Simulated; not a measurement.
# Ba2N3: a trial structure relaxed

Aim: relax Ba2N3 from this start, corundum type (R-3c, No. 167), and see where it ends.

Computed with an electronic-structure code (DFT PBE, scalar-relativistic, plane waves, PAW, unless a step's input says otherwise).

3 further runs of the same task are left out: 3 set aside as unsound or not needed.

## 1. Starting point

The structure is trigonal, space group R-3c (No. 167). The conventional cell has a = 6.293 Å, b = 6.293 Å, c = 17.182 Å, α = 90.00°, β = 90.00°, γ = 120.00°. Ba (site symmetry 3) has 6 N at 2.45 to 2.61 Å as nearest neighbours. N (site symmetry 2) is surrounded by 4 Ba at 2.45 to 2.61 Å.

As a file:

```xyz
10
Lattice="3.1466 1.8167 5.7273 -3.1466 1.8167 5.7273 0.0000 -3.6334 5.7273" Properties=species:S:1:pos:R:3 pbc="T T T"
Ba    0.0000    0.0000   14.6420
Ba    0.0000    0.0000   11.1307
Ba    0.0000    0.0000    2.5398
Ba    0.0000    0.0000    6.0511
N    -1.2193   -1.8167    7.1591
N     2.1829   -0.1476    7.1591
N    -0.9636    1.9643    7.1591
N     1.2193    1.8167   10.0227
N    -2.1829    0.1476   10.0227
N     0.9636   -1.9643   10.0227
```

## 2. Probe: one point at the start

The input, input.yaml:

```yaml
crystal:
  lattice:
    - [3.1465945199, 1.8166871931, 5.7272745522]
    - [-3.1465945199, 1.8166871931, 5.7272745522]
    - [0.0, -3.6333743862, 5.7272745522]
  atoms:
    - { symbol: Ba, position: [0.85218, 0.85218, 0.85218] }
    - { symbol: Ba, position: [0.64782, 0.64782, 0.64782] }
    - { symbol: Ba, position: [0.14782, 0.14782, 0.14782] }
    - { symbol: Ba, position: [0.35218, 0.35218, 0.35218] }
    - { symbol: "N", position: [0.05625, 0.44375, 0.75] }
    - { symbol: "N", position: [0.75, 0.05625, 0.44375] }
    - { symbol: "N", position: [0.44375, 0.75, 0.05625] }
    - { symbol: "N", position: [0.94375, 0.55625, 0.25] }
    - { symbol: "N", position: [0.25, 0.94375, 0.55625] }
    - { symbol: "N", position: [0.55625, 0.25, 0.94375] }
basis:
  ecutwfc: 420
kpoints:
  mp_grid: { grid: [6, 6, 6] }
hamiltonian:
  xc: pbe
scf:
  occupations: { method: gaussian, width: 0.1 }
  lower_state_search: "off"
output:
  forces: true
  stress: true
  eigenvalues: true
```

Started as:

```console
$ dft run input.yaml --threads 1 --pin off --max-ram 2560MiB --backend cpu --events-out ev --progress --plain --runs-dir out
```

Standard output, shortened:

```text
Warning: RAYON_NUM_THREADS=1 ignored (pool sized by the plan → 1); use --threads N
[...]
Pseudopotentials: kind: paw
Pseudopotential: Ba, paw, valence charge 10, recommended cutoff 420 eV (normal), Ba.paw
Pseudopotential: N, paw, valence charge 5, recommended cutoff 420 eV (normal), N.paw
Functional definition: PBE
[...]
Crystal: 10 atoms, lattice volume = 196.436 Å³
Basis set: ecut = 420 eV, 3835 PW (Γ), exchange–correlation on 96×96×96 points (8 copies of the dense FFT grid, shifted against one another)
Bands: 45, of which v1, the nominal top of the filled ones, is band 35 counted from 1 (34 counted from 0)
Symmetry: 12 space group operations
Space group: R-3c (ITA 167), of the structure as read, at distance tolerance 5.8e-5 Å
k-points: 32 of 216
[...]
SCF iter   1: F=—  HF=-26089.855333 eV  |F-HF|=—  |Δ(HF+E_count)|=         —  Δρ=5.77e-3  dr2=4.38e-2  ethr=1.77e-3  ⟨swp⟩=8.3  Hψ=7386  notcnv=0  defer=9
[...]
SCF iter   8: F=-26089.850190 eV  HF=-26089.850190 eV  |F-HF|=4.89e-9  |Δ(HF+E_count)|=   6.01e-8  Δρ=2.05e-6  dr2=5.80e-9  ethr=1.43e-10  ⟨swp⟩=10.5  Hψ=6311  notcnv=0
[...]
SCF converged after 8 iterations
Free energy (F): -26089.850190 eV
[...]
E sigma→0 (E₀):  -26089.809165 eV
Entropy (-TS):   -0.082049 eV (-8.205 meV/atom)
Fermi energy:    7.334753 eV
[...]
--- Forces (eV/Å), atoms counted from 1 ---
  atom   1  Ba    -0.00000000     0.00000000     0.53835437
  atom   2  Ba    -0.00000000    -0.00000000    -0.53835437
  atom   3  Ba     0.00000000    -0.00000000    -0.53835437
  atom   4  Ba     0.00000000     0.00000000     0.53835437
  atom   5  N     -0.30892904     0.00000000     0.00000000
  atom   6  N      0.15446452    -0.26754040     0.00000000
  atom   7  N      0.15446452     0.26754040    -0.00000000
  atom   8  N      0.30892904    -0.00000000    -0.00000000
[...]
--- Stress (GPa, compression-positive) ---
        8.046113      -0.000000      -0.000000
       -0.000000       8.046113      -0.000000
       -0.000000      -0.000000       8.230383
  P = ⅓ Tr σ = 8.1075 GPa (81.075 kbar)
--- Band table (eV; the first three rows and the last of 32) ---
[...]
```

Wall time 15 s (1 thread of Intel Xeon Platinum 8488C (Sapphire Rapids), shared host); peak memory 0.61 GiB.

Read-out: pressure 8.1 GPa, largest force 0.54 eV/Å, gap on this mesh none (metal). Stress or forces are large, so a loose relaxation on a coarse mesh comes first.

## 3. A loose first relaxation

The input, input.yaml:

```yaml
crystal:
  lattice:
    - [3.1465945199, 1.8166871931, 5.7272745522]
    - [-3.1465945199, 1.8166871931, 5.7272745522]
    - [0.0, -3.6333743862, 5.7272745522]
  atoms:
    - { symbol: Ba, position: [0.85218, 0.85218, 0.85218], spin: 0.19 }
    - { symbol: Ba, position: [0.64782, 0.64782, 0.64782], spin: 0.19 }
    - { symbol: Ba, position: [0.14782, 0.14782, 0.14782], spin: 0.19 }
    - { symbol: Ba, position: [0.35218, 0.35218, 0.35218], spin: 0.19 }
    - { symbol: "N", position: [0.05625, 0.44375, 0.75], spin: 1.49 }
    - { symbol: "N", position: [0.75, 0.05625, 0.44375], spin: 1.49 }
    - { symbol: "N", position: [0.44375, 0.75, 0.05625], spin: 1.49 }
    - { symbol: "N", position: [0.94375, 0.55625, 0.25], spin: 1.49 }
    - { symbol: "N", position: [0.25, 0.94375, 0.55625], spin: 1.49 }
    - { symbol: "N", position: [0.55625, 0.25, 0.94375], spin: 1.49 }
basis:
  ecutwfc: 420
kpoints:
  mp_grid: { grid: [3, 3, 3] }
hamiltonian:
  xc: pbe
scf:
  occupations: { method: gaussian, width: 0.1 }
  lower_state_search: "off"
output:
  forces: true
  stress: true
  eigenvalues: true
  populations: true
magnetization:
  spin_polarized: true
relax:
  adjacent_minimum: "off"
  f_tol: 0.04
  max_steps: 70
  cell: { stress_tol: 0.4 }
```

Started as:

```console
$ dft run input.yaml --threads 1 --pin off --max-ram 2560MiB --backend cpu --events-out ev --progress --plain --runs-dir out
```

Standard output:

```text
Warning: RAYON_NUM_THREADS=1 ignored (pool sized by the plan → 1); use --threads N
Engine: dft, x86_64-unknown-linux-gnu
[... 4 set-up lines as earlier in the session ...]
  parameter kappa = 0.804
  parameter beta = 0.06672455060314922
  exchange = pbe_x(kappa = kappa, mu = beta*pi^2/3)
  correlation = pbe_c(beta = beta)
Crystal: 10 atoms, lattice volume = 196.436 Å³
Basis set: ecut = 420 eV, 3835 PW (Γ), exchange–correlation on 96×96×96 points (8 copies of the dense FFT grid, shifted against one another)
Bands: 50, of which v1, the nominal top of the filled ones, is band 35 counted from 1 (34 counted from 0)
[... 2 set-up lines as earlier in the session ...]
Magnetic group: BNS 167.103 (UNI 1333), of the structure as read, at distance tolerance 5.8e-5 Å
k-points: 6 of 27
Non-local potential: Ba, projectors of the file, l = 0: 3, l = 1: 2, l = 2: 2, l = 3: 2
Non-local potential: N, projectors of the file, l = 0: 2, l = 1: 2, l = 2: 1
PAW form: soft (Blöchl's): semilocal exchange-correlation on the pseudo side does not see the compensation charge
PAW one-centre angular grid: Ba, 194 points (default); XC on 64 Gauss nodes
PAW one-centre angular grid: N, 110 points (default); XC on 64 Gauss nodes
Initial density: superposition of atomic densities (chi_scale 0.1, normalization cell, long waves kept (reshape's long-wave potential 0.00 eV rms))
Starting moments: Σ|m| = 9.7 μB on 10 of 10 sites
Initial wavefunctions: pseudopotential atomic-orbital guess
Functional: x = pbe(κ = 0.804, μ = 0.2195149727645171), c = pbe(β = 0.06672455060314922)
SCF iter   1: F=—  HF=-26091.829260 eV  |F-HF|=—  |Δ(HF+E_count)|=         —  Δρ=2.06e-2 (↑1.57e-2 ↓2.06e-2)  dr2=4.33e0  dr2_m=7.52e-2  M=9.957 μB ∫|m|=9.957 μB  β_m=1.00  ethr=3.10e-3  ⟨swp⟩=10.3  Hψ=3313  notcnv=0
preconditioner: auto → Kerker (q_TF=auto, 2.297 Å⁻¹)  [metal: Δε(μ)=0.061 eV  Ē_g=11.427 eV  σ=0.100 eV  W_gap=0.32  n_scr=46 (ndim 8)  ℏωp=20.9 eV  f_vac=0.000  D(μ)=6.65/eV (n_scr^D=58)]
spin=Collinear: Kerker preconditioning applied to the charge; magnetization (m = ρ↑ − ρ↓) channel mixes plain (no charge-response kernel on spin).
SCF iter   2: F=—  HF=-26091.405714 eV  |F-HF|=—  |Δ(HF+E_count)|=   4.24e-1  Δρ=1.35e-2 (↑1.29e-2 ↓1.35e-2)  dr2=2.89e0  dr2_m=8.31e-3  M=9.993 μB ∫|m|=9.997 μB  β_m=1.00  ethr=3.10e-3  ⟨swp⟩=2.2  Hψ=790  notcnv=0  defer=79
SCF iter   3: F=—  HF=-26090.653683 eV  |F-HF|=—  |Δ(HF+E_count)|=   7.52e-1  Δρ=7.30e-3 (↑7.30e-3 ↓6.53e-3)  dr2=5.43e-1  dr2_m=8.32e-3  M=9.989 μB ∫|m|=10.001 μB  β_m=1.00  ethr=3.10e-3  ⟨swp⟩=2.8  Hψ=1042  notcnv=0  defer=79
SCF iter   4: F=—  HF=-26090.610080 eV  |F-HF|=—  |Δ(HF+E_count)|=   4.36e-2  Δρ=3.95e-3 (↑3.07e-3 ↓3.95e-3)  dr2=1.27e-1  dr2_m=1.71e-3  M=9.975 μB ∫|m|=9.989 μB  β_m=1.00  ethr=7.76e-4  ⟨swp⟩=2.2  Hψ=891  notcnv=0  defer=78
SCF iter   5: F=—  HF=-26090.638867 eV  |F-HF|=—  |Δ(HF+E_count)|=   2.88e-2  Δρ=3.23e-3 (↑2.39e-3 ↓3.23e-3)  dr2=4.04e-2  dr2_m=9.91e-4  M=9.970 μB ∫|m|=9.985 μB  β_m=1.00  ethr=1.82e-4  ⟨swp⟩=2.6  Hψ=899  notcnv=0  defer=78
SCF iter   6: F=—  HF=-26090.670676 eV  |F-HF|=—  |Δ(HF+E_count)|=   3.18e-2  Δρ=1.17e-3 (↑1.17e-3 ↓7.29e-4)  dr2=3.76e-3  dr2_m=2.30e-4  M=9.984 μB ∫|m|=9.996 μB  β_m=0.30  ethr=5.77e-5  ⟨swp⟩=2.7  Hψ=1017  notcnv=0  defer=78
Mixer restart at iter 6: flushing history
spin-set hold released at iteration 6 (site moments contracting): the magnetisation degrees of freedom join the quasi-Newton model from the next iteration; the mixer history was flushed
SCF iter   7: F=—  HF=-26090.674942 eV  |F-HF|=—  |Δ(HF+E_count)|=   4.27e-3  Δρ=8.75e-4 (↑8.75e-4 ↓5.52e-4)  dr2=2.58e-3  dr2_m=1.66e-4  M=9.984 μB ∫|m|=9.997 μB  β_m=0.65  ethr=5.37e-6  ⟨swp⟩=1.3  Hψ=560  notcnv=0  defer=77
SCF iter   8: F=—  HF=-26090.681298 eV  |F-HF|=—  |Δ(HF+E_count)|=   6.36e-3  Δρ=2.66e-4 (↑1.58e-4 ↓2.66e-4)  dr2=4.76e-4  dr2_m=2.57e-5  M=9.986 μB ∫|m|=9.998 μB  β_m=0.82  ethr=3.69e-6  ⟨swp⟩=2.3  Hψ=917  notcnv=0  defer=77
SCF iter   9: F=—  HF=-26090.682085 eV  |F-HF|=—  |Δ(HF+E_count)|=   7.87e-4  Δρ=5.86e-5 (↑5.02e-5 ↓5.86e-5)  dr2=5.31e-5  dr2_m=5.02e-7  M=9.986 μB ∫|m|=9.998 μB  β_m=0.91  ethr=6.80e-7  ⟨swp⟩=2.0  Hψ=874  notcnv=0  defer=77
SCF iter  10: F=—  HF=-26090.682192 eV  |F-HF|=—  |Δ(HF+E_count)|=   1.07e-4  Δρ=2.53e-5 (↑2.00e-5 ↓2.53e-5)  dr2=6.49e-6  dr2_m=1.57e-7  M=9.987 μB ∫|m|=9.998 μB  β_m=0.96  ethr=7.58e-8  ⟨swp⟩=2.0  Hψ=927  notcnv=0  defer=77
SCF iter  11: F=—  HF=-26090.682194 eV  |F-HF|=—  |Δ(HF+E_count)|=   1.82e-6  Δρ=1.70e-5 (↑1.70e-5 ↓1.24e-5)  dr2=1.80e-6  dr2_m=6.19e-8  M=9.986 μB ∫|m|=9.998 μB  β_m=0.91  ethr=9.27e-9  ⟨swp⟩=2.5  Hψ=907  notcnv=0  defer=77
SCF iter  12: F=-26090.682194 eV  HF=-26090.682194 eV  |F-HF|=1.01e-7  |Δ(HF+E_count)|=   1.69e-7  Δρ=3.47e-6 (↑2.75e-6 ↓3.47e-6)  dr2=8.16e-8  dr2_m=3.46e-9  M=9.986 μB ∫|m|=9.998 μB  ethr=1.43e-10  ⟨swp⟩=11.5  Hψ=3365  notcnv=0
SCF 1 converged in 12 iterations: F = -26090.682194 eV  dr2 = 8.16e-8
relax step   1: F+E_penalty+E_count = -26090.68219418 eV  Δ(F+E_penalty+E_count) = +0.000e0 eV  max|allowed force component| = 3.941e-1 eV/Å  Δτ_max = 0.0000 Å  P = +15.280 GPa  Ω = 196.436 Å³  (12 SCF iters, dr2 threshold 1.00e-7 eV, accepted)
[... from here on, the SCF cycles and remarks between the steps are left out ...]
relax step   2: F+E_penalty+E_count = -26092.43451842 eV  Δ(F+E_penalty+E_count) = -1.752e0 eV  max|allowed force component| = 3.660e-1 eV/Å  Δτ_max = 0.0504 Å  P = +4.480 GPa  Ω = 225.045 Å³  energy of the carried Pulay correction = -4.463e-2 eV  (8 SCF iters, dr2 threshold 1.00e-6 eV, accepted)
relax step   3: F+E_penalty+E_count = -26093.03973691 eV  Δ(F+E_penalty+E_count) = -6.052e-1 eV  max|allowed force component| = 2.550e-1 eV/Å  Δτ_max = 0.1948 Å  P = +0.361 GPa  Ω = 237.613 Å³  energy of the carried Pulay correction = -6.239e-2 eV  (8 SCF iters, dr2 threshold 1.00e-6 eV, accepted)
relax step   4: F+E_penalty+E_count = -26092.98058376 eV  Δ(F+E_penalty+E_count) = +5.915e-2 eV  max|allowed force component| = 5.187e-1 eV/Å  Δτ_max = 0.1906 Å  P = -1.581 GPa  Ω = 236.329 Å³  energy of the carried Pulay correction = -6.063e-2 eV  (8 SCF iters, dr2 threshold 1.00e-6 eV, rejected (line search))
relax step   5: F+E_penalty+E_count = -26093.12926085 eV  Δ(F+E_penalty+E_count) = -8.952e-2 eV  max|allowed force component| = 1.107e-1 eV/Å  Δτ_max = 0.0641 Å  P = +0.743 GPa  Ω = 233.268 Å³  energy of the carried Pulay correction = -5.637e-2 eV  (10 SCF iters, accepted)
relax step   6: F+E_penalty+E_count = -26093.16929490 eV  Δ(F+E_penalty+E_count) = -4.003e-2 eV  max|allowed force component| = 2.018e-2 eV/Å  Δτ_max = 0.0498 Å  P = +0.196 GPa  Ω = 232.569 Å³  energy of the carried Pulay correction = -5.539e-2 eV  (7 SCF iters, dr2 threshold 1.00e-6 eV, accepted)
relax step   7: F+E_penalty+E_count = -26093.32184231 eV  Δ(F+E_penalty+E_count) = -1.525e-1 eV  max|allowed force component| = 1.812e-2 eV/Å  Δτ_max = 0.0000 Å  P = +1.014 GPa  Ω = 232.569 Å³  stress off target by 1.30e0 GPa  SCF on the basis re-selected at this cell (its energy is not comparable with the rows above)  (7 SCF iters)
relax step   8: F+E_penalty+E_count = -26093.34392941 eV  Δ(F+E_penalty+E_count) = -2.209e-2 eV  max|allowed force component| = 9.247e-3 eV/Å  Δτ_max = 0.0219 Å  P = +0.115 GPa  Ω = 237.002 Å³  energy of the carried Pulay correction = -6.719e-3 eV  (7 SCF iters, dr2 threshold 1.00e-6 eV, accepted)
relax step   9: F+E_penalty+E_count = -26093.35170747 eV  Δ(F+E_penalty+E_count) = -7.778e-3 eV  max|allowed force component| = 8.730e-3 eV/Å  Δτ_max = 0.0000 Å  P = +0.125 GPa  Ω = 237.002 Å³  stress off target by 1.72e-1 GPa  SCF on the basis re-selected at this cell (its energy is not comparable with the rows above)  (5 SCF iters)
basis re-selected at this cell: Δ(F+E_penalty+E_count) = -7.778e-3 eV, ΔP = +0.010 GPa vs the last step (what re-selecting the basis moved, of the pressure what is left beyond the Pulay correction that the steps carried, after the strain that the cell walked since its last selection, with what the two solves' SCF thresholds leave and, on support functions, any second-order correction that the steps lacked; it is no measure of the basis error at this ecutwfc). This SCF's stress stands 1.72e-1 GPa from its target on what of the cell is left free (relax.cell.stress_tol is 4.00e-1 GPa) and its largest allowed force component is 8.73e-3 eV/Å (relax.f_tol is 4.00e-2 eV/Å): within both
SCF converged after 5 iterations
Magnetization: 10.0000 μB (40.0000 up, 30.0000 down)
Absolute magnetization: 10.1748 μB (∫|ρ↑−ρ↓|, with the PAW one-centre terms)
Spin contamination: 0.1258 ħ² per cell (⟨S²⟩ above its minimum at these occupations)
Per-site moments (μB) at R_I (Å): [(0.0690900006625762, 1.1245123614648342), (0.06909000066257612, 1.1245123614648342), (0.06909000066257497, 1.1245123614648347), (0.06909000066257506, 1.1245123614648345), (1.5099505720628632, 1.1245123614648345), (1.509950572062864, 1.1245123614648345), (1.509950572062864, 1.124512361464835), (1.509950572062862, 1.1245123614648342), (1.509950572062864, 1.1245123614648342), (1.509950572062864, 1.1245123614648342)]
Free energy (F): -26093.351707 eV
Harris-Foulkes:  -26093.351707 eV  (|F-HF|=1.72e-9)
Internal energy: -26093.320797 eV  (E = F + TS)
E sigma→0 (E₀):  -26093.336252 eV
Entropy (-TS):   -0.030910 eV (-3.091 meV/atom)
Fermi energy:    6.018801 eV
--- Per-component energies (eV) ---
  E_band       = -228.961830
  E_kinetic    = 1423.212956
  E_local      = -2517.671225  (includes V_loc(G=0)·N_el)
  E_nonlocal   = 512.181155
  E_hartree    = 797.708579
  E_xc         = -1024.525328
  E_vxc        = -988.990067  (∫ρ·V_xc dr)
  E_paw        = -21662.535747  (= ΣΔE_a)
  E_vpaw       = -253.111811  (= ΣTr[D̂ρ^β])
  E_aug_tail   = 0.000507  (compensation charges beyond the density's cutoff)
  E_ewald      = -3621.691695
  E_smearing   = -0.030910  (= −TS)
  E_closure    = 0.000000  (closes the sum)
  Σ components = -26093.351707   (vs F -26093.351707, Δ=0.00e0)
--- Forces (eV/Å), atoms counted from 1 ---
  atom   1  Ba     0.00000000     0.00000000     0.00873009
  atom   2  Ba    -0.00000000     0.00000000    -0.00873009
  atom   3  Ba    -0.00000000    -0.00000000    -0.00873009
  atom   4  Ba     0.00000000    -0.00000000     0.00873009
  atom   5  N      0.00180046    -0.00000000    -0.00000000
  atom   6  N     -0.00090023     0.00155924    -0.00000000
  atom   7  N     -0.00090023    -0.00155924     0.00000000
  atom   8  N     -0.00180046     0.00000000     0.00000000
  atom   9  N      0.00090023    -0.00155924     0.00000000
  atom  10  N      0.00090023     0.00155924    -0.00000000
  max |Σ_I F_I| component: 7.16e-18 eV/Å
--- Stress (GPa, compression-positive) ---
        0.171788       0.000000       0.000000
        0.000000       0.171788       0.000000
        0.000000       0.000000       0.031740
  P = ⅓ Tr σ = 0.1251 GPa (1.251 kbar)
--- Band table (eV; the first three rows and the last of 12) ---
  k-point 0 ↑: bands = ["-19.9505", "-19.8447", "-19.8443", "-19.7976", "-7.9432", "-7.8667", "-7.8667", "-7.3633", "-7.2640", "-7.2640", "-5.5182", "-5.5182", "-5.3098", "-5.2006", "-4.9936", "-4.9846", "-4.9846", "-4.8245", "-4.8245", "-3.9689", "-3.8655", "-3.8655", "3.7047", "3.8971", "3.9516", "3.9516", "4.0038", "4.0038", "4.0724", "4.1801", "4.1801", "4.3281", "4.3281", "4.7354", "4.7801", "4.7801", "4.8160", "4.9953", "5.1152", "5.1152", "9.3390", "9.9500", "10.4826", "10.4826", "10.9618", "10.9618", "11.6252", "11.7272", "11.7272", "11.8667"]
[... 3 lines left out ...]
--- Relaxed structure (7 steps of the walk, 6 accepted, 2 SCFs on fresh bases) ---
  F+E_penalty+E_count = -26093.35170747 eV   max|allowed force component| = 8.730e-3 eV/Å   (the final SCF, on the basis selected at the relaxed cell)
  cell:  # Å, volume = 237.0021 Å³
    - [3.4668505324923595, 2.0015870881746607, 5.692345692362708]
    - [-3.4668505324923595, 2.0015870881746607, 5.692345692362708]
    - [-1.0074599302711162e-32, -4.0031741763493205, 5.692345692362708]
  atoms:
    - { symbol: Ba, position: [0.8720810129580877, 0.8720810129580877, 0.8720810129580879] }
    - { symbol: Ba, position: [0.6279189870419121, 0.6279189870419121, 0.6279189870419123] }
    - { symbol: Ba, position: [0.12791898704191226, 0.12791898704191226, 0.1279189870419123] }
    - { symbol: Ba, position: [0.37208101295808765, 0.37208101295808765, 0.37208101295808776] }
    - { symbol: N, position: [0.006715521289501536, 0.4932844787104982, 0.75] }
    - { symbol: N, position: [0.7499999999999998, 0.006715521289501647, 0.49328447871049835] }
    - { symbol: N, position: [0.49328447871049835, 0.75, 0.00671552128950148] }
    - { symbol: N, position: [0.9932844787104984, 0.5067155212895018, 0.25000000000000006] }
    - { symbol: N, position: [0.2500000000000001, 0.9932844787104983, 0.5067155212895018] }
    - { symbol: N, position: [0.5067155212895017, 0.25, 0.9932844787104985] }
--- Löwdin populations: 10 sites ---
  site symbol       q [e]    m [muB]
     0     Ba      8.2558     0.0247
     1     Ba      8.2558     0.0247
     2     Ba      8.2558     0.0247
     3     Ba      8.2558     0.0247
     4      N      5.9406     1.6783
     5      N      5.9406     1.6783
     6      N      5.9406     1.6783
     7      N      5.9406     1.6783
     8      N      5.9406     1.6783
     9      N      5.9406     1.6783
  spilling = 0.019048 (of n_electrons = 70.000000)
```

It took 70 s on 1 thread of Intel Xeon Platinum 8488C (Sapphire Rapids), shared host; peak memory 0.64 GiB.

The steps of the relaxation:

```
step  energy from step 1 (eV/cell)  largest force component (eV/Å)  pressure (GPa)  volume (Å³)
   1                        0.0000                          0.3941           15.28       196.44
   2                       -1.7523                          0.3660            4.48       225.05
   3                       -2.3575                          0.2550            0.36       237.61
   4                       -2.2984                          0.5187           -1.58       236.33
   5                       -2.4471                          0.1107            0.74       233.27
   6                       -2.4871                          0.0202            0.20       232.57
   7                       -2.6396                          0.0181            1.01       232.57
   8                       -2.6617                          0.0092            0.11       237.00
   9                       -2.6695                          0.0087            0.13       237.00
```

Step 1 is the start. Steps 7, 9 each repeat the geometry before them on a plane-wave basis chosen anew, so the energy can jump there without any move. Step 4 was tried and not accepted.

Lengths and angles in the start's conventional setting:

|  | before | after | change |
| --- | --- | --- | --- |
| a (Å) | 6.293 | 6.934 | +10.2 % |
| b (Å) | 6.293 | 6.934 | +10.2 % |
| c (Å) | 17.182 | 17.077 | -0.6 % |
| volume (Å³/atom) | 19.64 | 23.70 | +20.7 % |
| shortest distance (Å) | 2.452 | 2.726 | +11.2 % |
| space group (0.01 Å) | R-3c | R-3c | same |

Forces and stress were held to the start's 12 operations: a distortion of lower symmetry was not tested.

Per atom:

```
atom  moment in the atom's sphere (μB)  Löwdin electrons
 Ba1                              0.07              8.26
 Ba2                              0.07              8.26
 Ba3                              0.07              8.26
 Ba4                              0.07              8.26
  N5                              1.51              5.94
  N6                              1.51              5.94
  N7                              1.51              5.94
  N8                              1.51              5.94
  N9                              1.51              5.94
 N10                              1.51              5.94
```

The Löwdin counts miss 1.33 of the 70 electrons, which the atomic orbitals do not span, so they are no charges.

[end of part 1 of 2]
